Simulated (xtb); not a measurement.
# GFN2-xTB run of CH5ClOSi2 (SMILES O=C([SiH3])[SiH2]Cl)

What is the vertical singlet–triplet gap of CH5ClOSi2 at GFN2-xTB? 

Program for the calculation: xtb 6.7.1.

16 further runs of the same task are left out: 16 set aside as unsound or not needed.

### 1 Starting point

The species is CH5ClOSi2 (10 atoms), meant as a singlet with charge 0. SMILES: `O=C([SiH3])[SiH2]Cl`. The coordinates come from a GFN2-xTB relaxation. This is one conformer, not always the lowest.

Bond lengths: O1–C2 1.216 Å, C2–Si3 1.938 Å, C2–Si4 1.938 Å, Si4–Cl5 2.016 Å, Si3–H6 1.463 Å, Si3–H7 1.460 Å, Si3–H8 1.457 Å, Si4–H9 1.455 Å, Si4–H10 1.459 Å. Some angles: O1–C2–Si3 119.2°, O1–C2–Si4 118.3°, Si3–C2–Si4 122.5°, C2–Si4–Cl5 106.8°, C2–Si3–H6 105.6°, C2–Si3–H7 107.0°, C2–Si3–H8 107.9°, C2–Si4–H9 110.1°, C2–Si4–H10 108.1°, Cl5–Si4–H9 110.0°.

### 2 Energy and forces at GFN2-xTB

.CHRG reads:

```
0
```

.UHF reads:

```
0
```

coord reads:

```
$coord angs
    -1.8549600    -0.8162700     0.0675000  O
    -0.7377800    -0.3377900     0.0293000  C
     0.2957800    -0.2172000     1.6645100  Si
    -0.0522000     0.2600400    -1.6820500  Si
     1.1618800     1.8255100    -1.3104400  Cl
     1.5689700    -0.8778700     1.3759500  H
     0.4924300     1.2029800     1.9425000  H
    -0.4544700    -0.8865400     2.7190700  H
    -1.1496400     0.6737200    -2.5432700  H
     0.7299900    -0.8265800    -2.2630600  H
$end
```

Command:

```
$ xtb coord --grad --gfn 2 > xtb.out
```

Standard output:

```text
* xtb version 6.7.1
[...]
          :  # basis functions                  43          :
[...]
          :  # electrons                        30          :
[...]
          :  Hamiltonian                  GFN2-xTB          :
[...]
          :  net charge                          0          :
          :  unpaired electrons                  0          :
[...]
   *** convergence criteria satisfied after 15 iterations ***
[...]
         ::                     SUMMARY                     ::
         :::::::::::::::::::::::::::::::::::::::::::::::::::::
         :: total energy             -16.766706829803 Eh    ::
         :: gradient norm              0.000656072707 Eh/a0 ::
         :: HOMO-LUMO gap              1.817978625534 eV    ::
         ::.................................................::
         :: SCC energy               -16.874623833007 Eh    ::
         :: -> isotropic ES            0.048984956176 Eh    ::
         :: -> anisotropic ES          0.000651168138 Eh    ::
         :: -> anisotropic XC          0.002720958067 Eh    ::
         :: -> dispersion             -0.007822509685 Eh    ::
         :: repulsion energy           0.107917003204 Eh    ::
         :: add. restraining           0.000000000000 Eh    ::
         :: total charge               0.000000000000 e     ::
         :::::::::::::::::::::::::::::::::::::::::::::::::::::
[...]
        15        2.0000           -0.3584248              -9.7532 (HOMO)
        16                         -0.2916153              -7.9353 (LUMO)
[...]
     #   Z          covCN         q      C6AA      α(0)
     1   8 O        0.867    -0.356    20.819     6.118
     2   6 C        2.591     0.016    27.661     8.600
     3  14 Si       3.639     0.435    99.251    19.107
     4  14 Si       3.526     0.475   100.305    19.329
     5  17 Cl       0.804    -0.239   106.621    15.796
     6   1 H        0.918    -0.084     5.034     3.509
     7   1 H        0.919    -0.076     4.800     3.426
     8   1 H        0.920    -0.069     4.597     3.353
     9   1 H        0.920    -0.044     3.946     3.107
    10   1 H        0.919    -0.057     4.274     3.233
[...]
molecular dipole:
                 x           y           z       tot (Debye)
 q only:        0.652      -0.116       0.006
   full:        0.463      -0.156      -0.020       1.244
molecular quadrupole (traceless):
[...]
          | TOTAL ENERGY              -16.766706829803 Eh   |
          | GRADIENT NORM               0.000656072707 Eh/α |
          | HOMO-LUMO GAP               1.817978625534 eV   |
           -------------------------------------------------
[...]
```

Standard error:

```text
normal termination of xtb
```

It took 0.025 s on 1 thread of AMD EPYC 9R45 (Zen 5), shared host.

### 3 The triplet

input.inp reads:

```
$chrg 0
$spin 2
$end
```

coord reads:

```
$coord
     -3.505366372136     -1.542526743748      0.127556513412  o
     -1.394202140226     -0.638330587637      0.055368975452  c
      0.558943193142     -0.410448514269      3.145468031701  si
     -0.098643703705      0.491404381448     -3.178613827927  si
      2.195634989680      3.449713937766     -2.476372702755  cl
      2.964923597754     -1.658933873025      2.600168661179  h
      0.930557835549      2.273302733402      3.670792997086  h
     -0.858823831859     -1.675317798526      5.138297613686  h
     -2.172504741915      1.273146284683     -4.806083760977  h
      1.379481173716     -1.562009820093     -4.276563603596  h
$end
```

Command:

```
$ xtb --grad --json -I input.inp --gfn 2 -P 1 -- coord > coord.out 2> xtb.err
```

Standard output:

```text
* xtb version 6.7.1
[...]
          :  # basis functions                  43          :
[...]
          :  # electrons                        30          :
[...]
          :  Hamiltonian                  GFN2-xTB          :
[...]
          :  net charge                          0          :
          :  unpaired electrons                  2          :
[...]
   *** convergence criteria satisfied after 16 iterations ***
[...]
         ::                     SUMMARY                     ::
         :::::::::::::::::::::::::::::::::::::::::::::::::::::
         :: total energy             -16.695972523038 Eh    ::
         :: gradient norm              0.066930847409 Eh/a0 ::
         :: HOMO-LUMO gap              1.643078121432 eV    ::
         ::.................................................::
         :: SCC energy               -16.803889526238 Eh    ::
         :: -> isotropic ES            0.050169089637 Eh    ::
         :: -> anisotropic ES         -0.000160027979 Eh    ::
         :: -> anisotropic XC          0.000722136512 Eh    ::
         :: -> dispersion             -0.007792601766 Eh    ::
         :: repulsion energy           0.107917003200 Eh    ::
         :: add. restraining           0.000000000000 Eh    ::
         :: total charge               0.000000000000 e     ::
         :::::::::::::::::::::::::::::::::::::::::::::::::::::
[...]
        16        1.0000           -0.2766817              -7.5289 (HOMO)
        17                         -0.2162997              -5.8858 (LUMO)
[...]
     #   Z          covCN         q      C6AA      α(0)
     1   8 o        0.867    -0.356    20.814     6.117
     2   6 c        2.591    -0.023    28.584     8.742
     3  14 si       3.639     0.456    98.714    19.055
     4  14 si       3.526     0.479   100.221    19.321
     5  17 cl       0.804    -0.248   106.909    15.817
     6   1 h        0.918    -0.080     4.916     3.468
     7   1 h        0.919    -0.071     4.637     3.368
     8   1 h        0.920    -0.065     4.491     3.314
     9   1 h        0.920    -0.042     3.906     3.091
    10   1 h        0.919    -0.050     4.084     3.161
[...]
molecular dipole:
                 x           y           z       tot (Debye)
 q only:        0.718      -0.138       0.092
   full:        0.594      -0.136       0.047       1.554
molecular quadrupole (traceless):
[...]
          | TOTAL ENERGY              -16.695972523038 Eh   |
          | GRADIENT NORM               0.066930847409 Eh/α |
          | HOMO-LUMO GAP               1.643078121432 eV   |
           -------------------------------------------------
[...]
```

Standard error:

```text
normal termination of xtb
```

Run time: 0.029 s. Hardware: 1 thread of AMD EPYC 9R45 (Zen 5), shared host.

### 4 Summary of results

Level: GFN2-xTB.

| quantity | value |
| --- | --- |
| singlet: total energy | -16.76671 Eh |
| singlet: dipole moment | 1.24 D |
| singlet: HOMO energy | -9.75 eV |
| singlet: LUMO energy | -7.94 eV |
| singlet: HOMO–LUMO gap | 1.82 eV |
| singlet: dispersion energy | -20.54 kJ/mol |
| singlet: largest force on an atom | 0.022 eV/Å |
| singlet: mean polarisability (D4 model) | 85.6 bohr³ |
| triplet: total energy | -16.69597 Eh |
| triplet: dipole moment | 1.55 D |
| triplet: HOMO energy (partly filled) | -7.53 eV |
| triplet: LUMO energy | -5.89 eV |
| triplet: dispersion energy | -20.46 kJ/mol |
| triplet: largest force on an atom | 2.337 eV/Å |
| triplet: mean polarisability (D4 model) | 85.5 bohr³ |
| vertical energy of the triplet above the singlet | 1.925 eV |

The method runs without spin polarisation, so open shells lack the exchange term that lowers high spin: such gaps come out too high and can have the wrong sign. At this shape the triplet lies 1.92 eV (186 kJ/mol) above the singlet. Mulliken charges (triplet) run from -0.36 on O1 to +0.48 on Si4.
